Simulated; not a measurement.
# Ta2SiOF2: a trial structure relaxed

Where does this trial cell of Ta2SiOF2 go when cell and atoms are let free?

Computed with an electronic-structure code (DFT PBE, scalar-relativistic, plane waves, PAW, unless a step's input says otherwise).

## Step 1: The system as given

It takes space group P3m1 (No. 156, trigonal). The conventional cell has a = 3.089 Å, b = 3.089 Å, c = 8.315 Å, α = 90.00°, β = 90.00°, γ = 120.00°. Ta (site symmetry 3m) has 3 O at 2.05 Å and 3 F at 2.40 Å and 3 Ta at 2.72 Å and 1 Si at 2.76 Å as nearest neighbours. Around Ta (site symmetry 3m) lie 3 O at 2.07 Å and 3 F at 2.33 Å. Around Si (site symmetry 3m) lie 4 F at 2.01 to 2.13 Å and 1 Ta at 2.76 Å. Around O (site symmetry 3m) lie 6 Ta at 2.05 to 2.07 Å. Around F (site symmetry 3m) lie 1 Si at 2.01 Å and 3 Ta at 2.33 Å. Around F (site symmetry 3m) lie 3 Si at 2.13 Å and 3 Ta at 2.40 Å.

Coordinates:

```cif
data_structure
_symmetry_space_group_name_H-M 'P3m1'
_symmetry_Int_Tables_number 156
_cell_length_a 3.0890
_cell_length_b 3.0890
_cell_length_c 8.3155
_cell_angle_alpha 90.000
_cell_angle_beta 90.000
_cell_angle_gamma 120.000
_cell_volume 68.72
loop_
_atom_site_label
_atom_site_type_symbol
_atom_site_symmetry_multiplicity
_atom_site_Wyckoff_symbol
_atom_site_fract_x
_atom_site_fract_y
_atom_site_fract_z
_atom_site_occupancy
Ta1 Ta 1 a 0.00000 0.00000 0.11834 1
Ta2 Ta 1 b 0.33333 0.66667 0.87165 1
Si1 Si 1 a 0.00000 0.00000 0.44997 1
O1 O 1 c 0.66667 0.33333 0.99740 1
F1 F 1 a 0.00000 0.00000 0.69194 1
F2 F 1 b 0.33333 0.66667 0.31070 1
```

The cell is invented: species swapped into a database cell of Nb2CuCS2 (P3m1, No. 156), with Ta on the Nb sites, Si on the Cu sites, O on the C sites and F on the S sites. The dimensions are guesses.

## Step 2: The guess as it stands, on a coarse mesh

Contents of input.yaml:

```yaml
crystal:
  lattice:
    - [3.0890088, 0.0, 0.0]
    - [-1.5445044, 2.67516009, 0.0]
    - [0.0, 0.0, 8.31548877]
  atoms:
    - { symbol: Ta, position: [0.0, 0.0, 0.118341] }
    - { symbol: Ta, position: [0.33333333, 0.66666667, 0.87165302] }
    - { symbol: Si, position: [0.0, 0.0, 0.449965] }
    - { symbol: O, position: [0.66666667, 0.33333333, 0.99739897] }
    - { symbol: F, position: [0.0, 0.0, 0.69194198] }
    - { symbol: F, position: [0.33333333, 0.66666667, 0.3107] }
basis:
  ecutwfc: 420
kpoints:
  mp_grid: { grid: [6, 6, 2] }
hamiltonian:
  xc: pbe
scf:
  occupations: { method: gaussian, width: 0.1 }
  lower_state_search: "off"
output:
  forces: true
  stress: true
  eigenvalues: true
```

Command:

```bash
> dft run input.yaml --threads 1 --pin off --max-ram 2560MiB --backend cpu --events-out ev --progress --plain --runs-dir out
```

What it wrote (excerpt; [...] marks lines left out):

```text
[...]
SCF converged after 8 iterations
Free energy (F): -22677.507511 eV
[...]
E sigma→0 (E₀):  -22677.493069 eV
Entropy (-TS):   -0.028884 eV (-4.814 meV/atom)
Fermi energy:    16.579706 eV
[...]
--- Forces (eV/Å), atoms counted from 1 ---
  atom   1  Ta    -0.00000000     0.00000000     1.21030588
  atom   2  Ta     0.00000000    -0.00000000    -1.49440686
  atom   3  Si    -0.00000000     0.00000000     2.08535184
  atom   4  O      0.00000000     0.00000000    -0.16767909
  atom   5  F      0.00000000    -0.00000000     0.83400074
  atom   6  F      0.00000000    -0.00000000    -2.46726368
[...]
--- Stress (GPa, compression-positive) ---
       45.986095       0.000000       0.000000
        0.000000      45.986095      -0.000000
       -0.000000      -0.000000      45.470056
  P = ⅓ Tr σ = 45.8141 GPa (458.141 kbar)
--- Band table (eV; the first three rows and the last of 14) ---
[...]
```

Run time: 4.3 s. Hardware: 1 thread of AMD EPYC (Zen 3), shared host; peak memory 0.34 GiB.

The probe gives pressure 45.8 GPa, largest force 2.47 eV/Å, gap on this mesh none (metal). A cheap, loose relaxation comes first.

## Step 3: Spin check on a coarse mesh

Changes to input.yaml since step 2:

```diff
@@ -6,4 +6,4 @@
   atoms:
-    - { symbol: Ta, position: [0.0, 0.0, 0.118341] }
-    - { symbol: Ta, position: [0.33333333, 0.66666667, 0.87165302] }
+    - { symbol: Ta, position: [0.0, 0.0, 0.118341], spin: 1.0 }
+    - { symbol: Ta, position: [0.33333333, 0.66666667, 0.87165302], spin: 1.0 }
     - { symbol: Si, position: [0.0, 0.0, 0.449965] }
@@ -25 +25,4 @@
   eigenvalues: true
+  populations: true
+magnetization:
+  spin_polarized: true
```

Command:

```bash
> dft run input.yaml --threads 1 --pin off --max-ram 2560MiB --backend cpu --events-out ev --progress --plain --runs-dir out
```

What it wrote (excerpt; [...] marks lines left out):

```text
[...]
SCF converged after 20 iterations
Magnetization: -0.0001 μB (25.0000 up, 25.0000 down)
Absolute magnetization: 0.0001 μB (∫|ρ↑−ρ↓|, with the PAW one-centre terms)
Spin contamination: 0.0000 ħ² per cell (⟨S²⟩ above its minimum at these occupations)
[...]
       -0.000000      -0.000000      45.470271
  P = ⅓ Tr σ = 45.8139 GPa (458.139 kbar)
--- Band table (eV; the first three rows and the last of 28) ---
[...]
--- Löwdin populations: 6 sites ---
  site symbol       q [e]    m [muB]
     0     Ta     12.4631    -0.0000
     1     Ta     12.3461    -0.0000
     2     Si      3.7074    -0.0000
     3      O      6.4255    -0.0000
     4      F      7.4067    -0.0000
     5      F      7.3767    -0.0000
  spilling = 0.005492 (of n_electrons = 50.000000)
```

It took 17 s on 1 thread of AMD EPYC (Zen 3), shared host; peak memory 0.37 GiB.

Per atom:

| atom | Löwdin electrons |
| --- | --- |
| Ta1 | 12.46 |
| Ta2 | 12.35 |
| Si3 | 3.71 |
| O4 | 6.43 |
| F5 | 7.41 |
| F6 | 7.38 |

The Löwdin counts miss 0.27 of the 50 electrons, which the atomic orbitals do not span, so they are no charges.

The same cell is solved with trial moments on Ta. The largest site moment that stays is 0.00 μB and the cell's total 0.00 μB. The workflow keeps spin only above 0.25 μB on a site, so the next run goes without spin.

## Step 4: Coarse relaxation

Changes to input.yaml since step 3:

```diff
@@ -6,4 +6,4 @@
   atoms:
-    - { symbol: Ta, position: [0.0, 0.0, 0.118341], spin: 1.0 }
-    - { symbol: Ta, position: [0.33333333, 0.66666667, 0.87165302], spin: 1.0 }
+    - { symbol: Ta, position: [0.0, 0.0, 0.118341] }
+    - { symbol: Ta, position: [0.33333333, 0.66666667, 0.87165302] }
     - { symbol: Si, position: [0.0, 0.0, 0.449965] }
@@ -25,4 +25,6 @@
   eigenvalues: true
-  populations: true
-magnetization:
-  spin_polarized: true
+relax:
+  adjacent_minimum: "off"
+  f_tol: 0.04
+  max_steps: 70
+  cell: { stress_tol: 0.4 }
```

Command:

```bash
> dft run input.yaml --threads 1 --pin off --max-ram 2560MiB --backend cpu --events-out ev --progress --plain --runs-dir out
```

What it wrote:

```text
Warning: RAYON_NUM_THREADS=1 ignored (pool sized by the plan → 1); use --threads N
Engine: dft, x86_64-unknown-linux-gnu
Pseudopotentials: kind: paw
Pseudopotential: Ta, paw, valence charge 13, recommended cutoff 420 eV (normal), Ta.paw
Pseudopotential: Si, paw, valence charge 4, recommended cutoff 420 eV (normal), Si.paw
Pseudopotential: O, paw, valence charge 6, recommended cutoff 420 eV (normal), O.paw
Pseudopotential: F, paw, valence charge 7, recommended cutoff 420 eV (normal), F.paw
Functional definition: PBE
  parameter kappa = 0.804
  parameter beta = 0.06672455060314922
  exchange = pbe_x(kappa = kappa, mu = beta*pi^2/3)
  correlation = pbe_c(beta = beta)
Crystal: 6 atoms, lattice volume = 68.716 Å³
Basis set: ecut = 420 eV, 1359 PW (Γ), exchange–correlation on 48×48×120 points (8 copies of the dense FFT grid, shifted against one another)
Bands: 31, of which v1, the nominal top of the filled ones, is band 25 counted from 1 (24 counted from 0)
Symmetry: 6 space group operations
Space group: P3m1 (ITA 156), of the structure as read, at distance tolerance 4.1e-5 Å
k-points: 14 of 72 (time reversal used)
Non-local potential: Ta, projectors of the file, l = 0: 3, l = 1: 2, l = 2: 2, l = 3: 1
Non-local potential: Si, projectors of the file, l = 0: 2, l = 1: 2, l = 2: 2
Non-local potential: O, projectors of the file, l = 0: 2, l = 1: 2, l = 2: 1
Non-local potential: F, projectors of the file, l = 0: 2, l = 1: 2, l = 2: 1
PAW form: soft (Blöchl's): semilocal exchange-correlation on the pseudo side does not see the compensation charge
PAW one-centre angular grid: Ta, 590 points (default); XC on 64 Gauss nodes
PAW one-centre angular grid: Si, 110 points (default); XC on 64 Gauss nodes
PAW one-centre angular grid: O, 110 points (default); XC on 64 Gauss nodes
PAW one-centre angular grid: F, 110 points (default); XC on 64 Gauss nodes
Initial density: superposition of atomic densities (neutral atoms: chi_scale 0, normalization atom), corrected by the library's trained network
Initial wavefunctions: pseudopotential atomic-orbital guess
Functional: x = pbe(κ = 0.804, μ = 0.2195149727645171), c = pbe(β = 0.06672455060314922)
SCF iter   1: F=—  HF=-22677.531320 eV  |F-HF|=—  |Δ(HF+E_count)|=         —  Δρ=1.26e-2  dr2=1.42e-1  ethr=1.77e-3  ⟨swp⟩=5.9  Hψ=1876  notcnv=0
preconditioner: auto → Kerker (q_TF=auto, 2.587 Å⁻¹)  [metal: Δε(μ)=0.064 eV  Ē_g=9.920 eV  σ=0.100 eV  W_gap=0.35  n_scr=24 (ndim 8)  ℏωp=24.5 eV  f_vac=0.000  D(μ)=5.54/eV (n_scr^D=52)]
SCF iter   2: F=—  HF=-22677.515723 eV  |F-HF|=—  |Δ(HF+E_count)|=   1.56e-2  Δρ=6.80e-3  dr2=5.35e-2  ethr=2.84e-4  ⟨swp⟩=1.0  Hψ=546  notcnv=0
SCF iter   3: F=—  HF=-22677.507814 eV  |F-HF|=—  |Δ(HF+E_count)|=   7.91e-3  Δρ=1.19e-3  dr2=4.16e-3  ethr=1.07e-4  ⟨swp⟩=2.0  Hψ=472  notcnv=0  defer=1
SCF iter   4: F=—  HF=-22677.507497 eV  |F-HF|=—  |Δ(HF+E_count)|=   3.16e-4  Δρ=4.86e-4  dr2=5.10e-4  ethr=8.32e-6  ⟨swp⟩=1.1  Hψ=422  notcnv=0  defer=1
SCF iter   5: F=—  HF=-22677.507476 eV  |F-HF|=—  |Δ(HF+E_count)|=   2.09e-5  Δρ=1.10e-4  dr2=1.79e-5  ethr=1.02e-6  ⟨swp⟩=2.0  Hψ=459  notcnv=0  defer=1
SCF iter   6: F=—  HF=-22677.507512 eV  |F-HF|=—  |Δ(HF+E_count)|=   3.52e-5  Δρ=3.98e-5  dr2=5.29e-6  ethr=3.57e-8  ⟨swp⟩=2.0  Hψ=558  notcnv=0  defer=4
SCF iter   7: F=—  HF=-22677.507511 eV  |F-HF|=—  |Δ(HF+E_count)|=   4.61e-7  Δρ=1.84e-5  dr2=5.12e-7  ethr=1.06e-8  ⟨swp⟩=2.0  Hψ=500  notcnv=0  defer=4
SCF iter   8: F=-22677.507511 eV  HF=-22677.507511 eV  |F-HF|=4.73e-8  |Δ(HF+E_count)|=   6.45e-8  Δρ=9.85e-6  dr2=6.35e-8  ethr=2.00e-10  ⟨swp⟩=9.3  Hψ=1868  notcnv=0
SCF 1 converged in 8 iterations: F = -22677.507511 eV  dr2 = 6.35e-8
relax step   1: F+E_penalty+E_count = -22677.50751102 eV  Δ(F+E_penalty+E_count) = +0.000e0 eV  max|allowed force component| = 2.467e0 eV/Å  Δτ_max = 0.0000 Å  P = +45.814 GPa  Ω = 68.716 Å³  (8 SCF iters, dr2 threshold 1.00e-7 eV, accepted)
[... from here on, the SCF cycles and remarks between the steps are left out, and one step in 2 is shown ...]
relax step   2: F+E_penalty+E_count = -22679.34330928 eV  Δ(F+E_penalty+E_count) = -1.836e0 eV  max|allowed force component| = 2.040e0 eV/Å  Δτ_max = 0.0383 Å  P = +11.937 GPa  Ω = 78.627 Å³  energy of the carried Pulay correction = -2.978e-2 eV  (9 SCF iters, dr2 threshold 6.00e-7 eV, accepted)
relax step   4: F+E_penalty+E_count = -22680.77050070 eV  Δ(F+E_penalty+E_count) = -3.943e-1 eV  max|allowed force component| = 1.730e0 eV/Å  Δτ_max = 0.1953 Å  P = -0.161 GPa  Ω = 88.348 Å³  energy of the carried Pulay correction = -5.536e-2 eV  (10 SCF iters, dr2 threshold 6.00e-7 eV, accepted)
relax step   6: F+E_penalty+E_count = -22681.10926611 eV  Δ(F+E_penalty+E_count) = -2.143e-2 eV  max|allowed force component| = 5.204e-1 eV/Å  Δτ_max = 0.1129 Å  P = +0.453 GPa  Ω = 88.947 Å³  energy of the carried Pulay correction = -5.684e-2 eV  (9 SCF iters, dr2 threshold 6.00e-7 eV, accepted)
relax step   8: F+E_penalty+E_count = -22681.13442513 eV  Δ(F+E_penalty+E_count) = -1.421e-2 eV  max|allowed force component| = 5.497e-1 eV/Å  Δτ_max = 0.0167 Å  P = -0.296 GPa  Ω = 88.920 Å³  energy of the carried Pulay correction = -5.677e-2 eV  (7 SCF iters, dr2 threshold 6.00e-7 eV, accepted)
relax step  10: F+E_penalty+E_count = -22681.40586369 eV  Δ(F+E_penalty+E_count) = -9.837e-2 eV  max|allowed force component| = 9.827e-1 eV/Å  Δτ_max = 0.1925 Å  P = +0.969 GPa  Ω = 89.797 Å³  energy of the carried Pulay correction = -5.891e-2 eV  (11 SCF iters, dr2 threshold 6.00e-7 eV, accepted)
relax step  12: F+E_penalty+E_count = -22681.51932626 eV  Δ(F+E_penalty+E_count) = -1.135e-1 eV  max|allowed force component| = 6.977e-1 eV/Å  Δτ_max = 0.0843 Å  P = -1.356 GPa  Ω = 90.495 Å³  energy of the carried Pulay correction = -6.060e-2 eV  (11 SCF iters, accepted)
relax step  14: F+E_penalty+E_count = -22681.75565351 eV  Δ(F+E_penalty+E_count) = -1.401e-1 eV  max|allowed force component| = 9.698e-1 eV/Å  Δτ_max = 0.1465 Å  P = +0.404 GPa  Ω = 90.608 Å³  energy of the carried Pulay correction = -6.087e-2 eV  (8 SCF iters, dr2 threshold 6.00e-7 eV, accepted)
relax step  16: F+E_penalty+E_count = -22681.87824000 eV  Δ(F+E_penalty+E_count) = -1.237e-1 eV  max|allowed force component| = 6.666e-1 eV/Å  Δτ_max = 0.0654 Å  P = -2.377 GPa  Ω = 91.379 Å³  energy of the carried Pulay correction = -6.271e-2 eV  (10 SCF iters, dr2 threshold 6.00e-7 eV, accepted)
relax step  18: F+E_penalty+E_count = -22681.95273186 eV  Δ(F+E_penalty+E_count) = +7.567e-3 eV  max|allowed force component| = 4.635e-1 eV/Å  Δτ_max = 0.1630 Å  P = +0.480 GPa  Ω = 89.924 Å³  energy of the carried Pulay correction = -5.922e-2 eV  (9 SCF iters, dr2 threshold 6.00e-7 eV, rejected (line search))
relax step  20: F+E_penalty+E_count = -22682.01666548 eV  Δ(F+E_penalty+E_count) = -1.313e-2 eV  max|allowed force component| = 1.525e-1 eV/Å  Δτ_max = 0.0403 Å  P = -0.260 GPa  Ω = 88.777 Å³  energy of the carried Pulay correction = -5.642e-2 eV  (9 SCF iters, dr2 threshold 6.00e-7 eV, accepted)
relax step  22: F+E_penalty+E_count = -22682.31207166 eV  Δ(F+E_penalty+E_count) = -2.417e-1 eV  max|allowed force component| = 1.820e0 eV/Å  Δτ_max = 0.1950 Å  P = -1.780 GPa  Ω = 84.755 Å³  energy of the carried Pulay correction = -4.628e-2 eV  (10 SCF iters, dr2 threshold 6.00e-7 eV, accepted)
relax step  24: F+E_penalty+E_count = -22683.02553075 eV  Δ(F+E_penalty+E_count) = -8.478e-2 eV  max|allowed force component| = 3.534e0 eV/Å  Δτ_max = 0.1951 Å  P = +2.213 GPa  Ω = 81.550 Å³  energy of the carried Pulay correction = -3.781e-2 eV  (13 SCF iters, dr2 threshold 6.00e-7 eV, accepted)
relax step  26: F+E_penalty+E_count = -22682.75143646 eV  Δ(F+E_penalty+E_count) = +7.434e-1 eV  max|allowed force component| = 4.295e0 eV/Å  Δτ_max = 0.1967 Å  P = +9.204 GPa  Ω = 79.909 Å³  energy of the carried Pulay correction = -3.334e-2 eV  (12 SCF iters, dr2 threshold 6.00e-7 eV, rejected (line search))
relax step  28: F+E_penalty+E_count = -22683.56941933 eV  Δ(F+E_penalty+E_count) = -1.258e-3 eV  max|allowed force component| = 2.710e-1 eV/Å  Δτ_max = 0.0452 Å  P = -1.855 GPa  Ω = 82.303 Å³  energy of the carried Pulay correction = -3.983e-2 eV  (9 SCF iters, dr2 threshold 6.00e-7 eV, accepted)
relax step  30: F+E_penalty+E_count = -22684.18922065 eV  Δ(F+E_penalty+E_count) = -6.075e-1 eV  max|allowed force component| = 6.899e-2 eV/Å  Δτ_max = 0.0000 Å  P = +7.013 GPa  Ω = 81.732 Å³  stress off target by 1.69e1 GPa  SCF on the basis re-selected at this cell (its energy is not comparable with the rows above)  (12 SCF iters)
relax step  32: F+E_penalty+E_count = -22684.56584142 eV  Δ(F+E_penalty+E_count) = -1.234e-1 eV  max|allowed force component| = 3.403e-1 eV/Å  Δτ_max = 0.0731 Å  P = +1.676 GPa  Ω = 87.106 Å³  energy of the carried Pulay correction = -2.119e-2 eV  (13 SCF iters, dr2 threshold 6.00e-7 eV, accepted)
relax step  34: F+E_penalty+E_count = -22684.61781637 eV  Δ(F+E_penalty+E_count) = -5.554e-3 eV  max|allowed force component| = 8.846e-2 eV/Å  Δτ_max = 0.0267 Å  P = +0.240 GPa  Ω = 89.755 Å³  energy of the carried Pulay correction = -3.624e-2 eV  (9 SCF iters, dr2 threshold 6.00e-7 eV, accepted)
relax step  36: F+E_penalty+E_count = -22684.71965824 eV  Δ(F+E_penalty+E_count) = -1.018e-1 eV  max|allowed force component| = 3.155e-2 eV/Å  Δτ_max = 0.0000 Å  P = +0.926 GPa  Ω = 90.061 Å³  stress off target by 2.64e0 GPa  SCF on the basis re-selected at this cell (its energy is not comparable with the rows above)  (9 SCF iters)
relax step  38: F+E_penalty+E_count = -22684.74617439 eV  Δ(F+E_penalty+E_count) = -6.657e-4 eV  max|allowed force component| = 3.311e-2 eV/Å  Δτ_max = 0.0435 Å  P = +0.184 GPa  Ω = 95.003 Å³  energy of the carried Pulay correction = -1.635e-2 eV  (13 SCF iters, dr2 threshold 6.00e-7 eV, accepted)
relax step  40: F+E_penalty+E_count = -22684.77192621 eV  Δ(F+E_penalty+E_count) = -1.240e-3 eV  max|allowed force component| = 5.768e-2 eV/Å  Δτ_max = 0.0316 Å  P = +0.401 GPa  Ω = 96.606 Å³  energy of the carried Pulay correction = -4.383e-3 eV  (9 SCF iters, dr2 threshold 6.00e-7 eV, accepted)
relax step  42: F+E_penalty+E_count = -22684.77036012 eV  Δ(F+E_penalty+E_count) = +1.566e-3 eV  max|allowed force component| = 1.273e-2 eV/Å  Δτ_max = 0.0164 Å  P = -0.014 GPa  Ω = 97.724 Å³  energy of the carried Pulay correction = -7.810e-3 eV  (13 SCF iters, accepted)
relax step  43: F+E_penalty+E_count = -22684.78002568 eV  Δ(F+E_penalty+E_count) = -9.666e-3 eV  max|allowed force component| = 1.221e-2 eV/Å  Δτ_max = 0.0000 Å  P = +0.047 GPa  Ω = 97.724 Å³  stress off target by 2.52e-1 GPa  SCF on the basis re-selected at this cell (its energy is not comparable with the rows above)  (7 SCF iters)
[... 1 line left out ...]
SCF converged after 7 iterations
Free energy (F): -22684.780026 eV
Harris-Foulkes:  -22684.780026 eV  (|F-HF|=4.40e-10)
Internal energy: -22684.754810 eV  (E = F + TS)
E sigma→0 (E₀):  -22684.767418 eV
Entropy (-TS):   -0.025216 eV (-4.203 meV/atom)
Fermi energy:    9.455729 eV
--- Per-component energies (eV) ---
  E_band       = -503.808250
  E_kinetic    = 1354.366693
  E_local      = -6963.555956  (includes V_loc(G=0)·N_el)
  E_nonlocal   = 248.199019
  E_hartree    = 3000.629939
  E_xc         = -723.220512
  E_vxc        = -750.305663  (∫ρ·V_xc dr)
  E_paw        = -17862.814553  (= ΣΔE_a)
  E_vpaw       = -393.778325  (= ΣTr[D̂ρ^β])
  E_aug_tail   = 0.006789  (compensation charges beyond the density's cutoff)
  E_ewald      = -1738.366227
  E_smearing   = -0.025216  (= −TS)
  E_closure    = 0.000000  (closes the sum)
  Σ components = -22684.780026   (vs F -22684.780026, Δ=0.00e0)
--- Forces (eV/Å), atoms counted from 1 ---
  atom   1  Ta     0.00000000     0.00000000     0.00328457
  atom   2  Ta     0.00000000     0.00000000    -0.00297641
  atom   3  Si     0.00000000     0.00000000     0.00391422
  atom   4  O      0.00000000     0.00000000    -0.01220345
  atom   5  F      0.00000000     0.00000000     0.00978285
  atom   6  F      0.00000000     0.00000000    -0.00173564
  max |Σ_I F_I| component: 6.61e-5 eV/Å
--- Stress (GPa, compression-positive) ---
       -0.055730       0.000000      -0.000000
        0.000000      -0.055730      -0.000000
       -0.000000      -0.000000       0.252142
  P = ⅓ Tr σ = 0.0469 GPa (0.469 kbar)
--- Band table (eV; the first three rows and the last of 14) ---
[... 4 lines left out ...]
--- Relaxed structure (39 steps of the walk, 35 accepted, 4 SCFs on fresh bases) ---
  F+E_penalty+E_count = -22684.78002568 eV   max|allowed force component| = 1.221e-2 eV/Å   (the final SCF, on the basis selected at the relaxed cell)
  cell:  # Å, volume = 97.7241 Å³
    - [2.965230911343657, 1.936627671462187e-33, -5.3983496342008465e-33]
    - [-1.4826154556718285, 2.567965297310489, -1.5351353974864257e-32]
    - [-1.4532142410061445e-32, -5.610840634557358e-32, 12.83376025488325]
  atoms:
    - { symbol: Ta, position: [-4.317533985802249e-17, -6.167905738316467e-18, 0.014962104274760362] }
    - { symbol: Ta, position: [0.3333333333333334, 0.6666666666666667, 0.826695630038789] }
    - { symbol: Si, position: [-4.3175339858022467e-17, -6.167905738316427e-18, 0.4453850289323499] }
    - { symbol: O, position: [0.6666666666666666, 0.3333333333333334, 1.102128251929511] }
    - { symbol: F, position: [-4.3175339858022485e-17, -6.167905738316472e-18, 0.7131104028961642] }
    - { symbol: F, position: [0.3333333333333334, 0.6666666666666667, 0.33771855192842587] }
```

It took 5 min on 1 thread of AMD EPYC (Zen 3), shared host; peak memory 0.38 GiB.

The steps of the relaxation:

| step | energy from step 1 (eV/cell) | largest force component (eV/Å) | pressure (GPa) | volume (Å³) |
| --- | --- | --- | --- | --- |
| 1 | 0.0000 | 2.4673 | 45.81 | 68.72 |
| 2 | -1.8358 | 2.0397 | 11.94 | 78.63 |
| 3 | -2.8687 | 1.8158 | 1.57 | 85.92 |
| 4 | -3.2630 | 1.7302 | -0.16 | 88.35 |
| 5 | -3.5803 | 0.5216 | -0.46 | 88.22 |
| 6 | -3.6018 | 0.5204 | 0.45 | 88.95 |
| 7 | -3.6127 | 0.4672 | 0.18 | 88.75 |
| 8 | -3.6269 | 0.5497 | -0.30 | 88.92 |
| 9 | -3.8000 | 0.6190 | -1.18 | 89.82 |
| 10 | -3.8984 | 0.9827 | 0.97 | 89.80 |
| 11 | -3.8341 | 1.5227 | -2.14 | 90.29 |
| 12 | -4.0118 | 0.6977 | -1.36 | 90.50 |
| 13 | -4.1080 | 0.6021 | 0.04 | 90.30 |
| 14 | -4.2481 | 0.9698 | 0.40 | 90.61 |
| 15 | -4.2470 | 1.6285 | -1.01 | 91.13 |
| 16 | -4.3707 | 0.6666 | -2.38 | 91.38 |
| 17 | -4.4528 | 0.4501 | 1.22 | 88.92 |
| 18 | -4.4452 | 0.4635 | 0.48 | 89.92 |
| 19 | -4.4960 | 0.1224 | -0.91 | 89.72 |
| 20 | -4.5092 | 0.1525 | -0.26 | 88.78 |
| 21 | -4.5628 | 0.5061 | -0.54 | 87.48 |
| 22 | -4.8046 | 1.8197 | -1.78 | 84.75 |
| 23 | -5.4332 | 1.6506 | 3.01 | 82.49 |
| 24 | -5.5180 | 3.5338 | 2.21 | 81.55 |
| 25 | -5.9873 | 0.6617 | 0.91 | 82.62 |
| 26 | -5.2439 | 4.2955 | 9.20 | 79.91 |
| 27 | -6.0606 | 0.4186 | 1.77 | 80.96 |
| 28 | -6.0619 | 0.2710 | -1.85 | 82.30 |
| 29 | -6.0743 | 0.0202 | -0.12 | 81.73 |
| 30 | -6.6817 | 0.0690 | 7.01 | 81.73 |
| 31 | -6.9349 | 0.1618 | 2.85 | 84.52 |
| 32 | -7.0583 | 0.3403 | 1.68 | 87.11 |
| 33 | -7.1048 | 0.1666 | -0.06 | 89.67 |
| 34 | -7.1103 | 0.0885 | 0.24 | 89.75 |
| 35 | -7.1103 | 0.0236 | 0.03 | 90.06 |
| 36 | -7.2121 | 0.0315 | 0.93 | 90.06 |
| 37 | -7.2380 | 0.1127 | 0.36 | 93.01 |
| 38 | -7.2387 | 0.0331 | 0.18 | 95.00 |
| 39 | -7.2632 | 0.0326 | 0.37 | 95.00 |
| 40 | -7.2644 | 0.0577 | 0.40 | 96.61 |
| 41 | -7.2500 | 0.3174 | -1.34 | 98.83 |
| 42 | -7.2628 | 0.0127 | -0.01 | 97.72 |
| 43 | -7.2725 | 0.0122 | 0.05 | 97.72 |

Step 1 is the start. Steps 30, 36, 39, 43 each repeat the geometry before them on a plane-wave basis chosen anew, so the energy can jump there without any move. Steps 11, 18, 26, 41 were tried and not accepted.

|  | before | after | change |
| --- | --- | --- | --- |
| a (Å) | 3.089 | 2.965 | -4.0 % |
| b (Å) | 3.089 | 2.965 | -4.0 % |
| c (Å) | 8.315 | 12.834 | +54.3 % |
| volume (Å³/atom) | 11.45 | 16.29 | +42.2 % |
| shortest distance (Å) | 2.012 | 2.045 | +1.6 % |
| space group (0.01 Å) | P3m1 | P3m1 | same |

The end holds layers, chains or molecules that no bond joins, and this functional has no dispersion term, so the space between them comes out too large.

The run keeps the 6 symmetry operations of the start, so it could not have lowered the symmetry.

(Continued in part 2 of 4.)
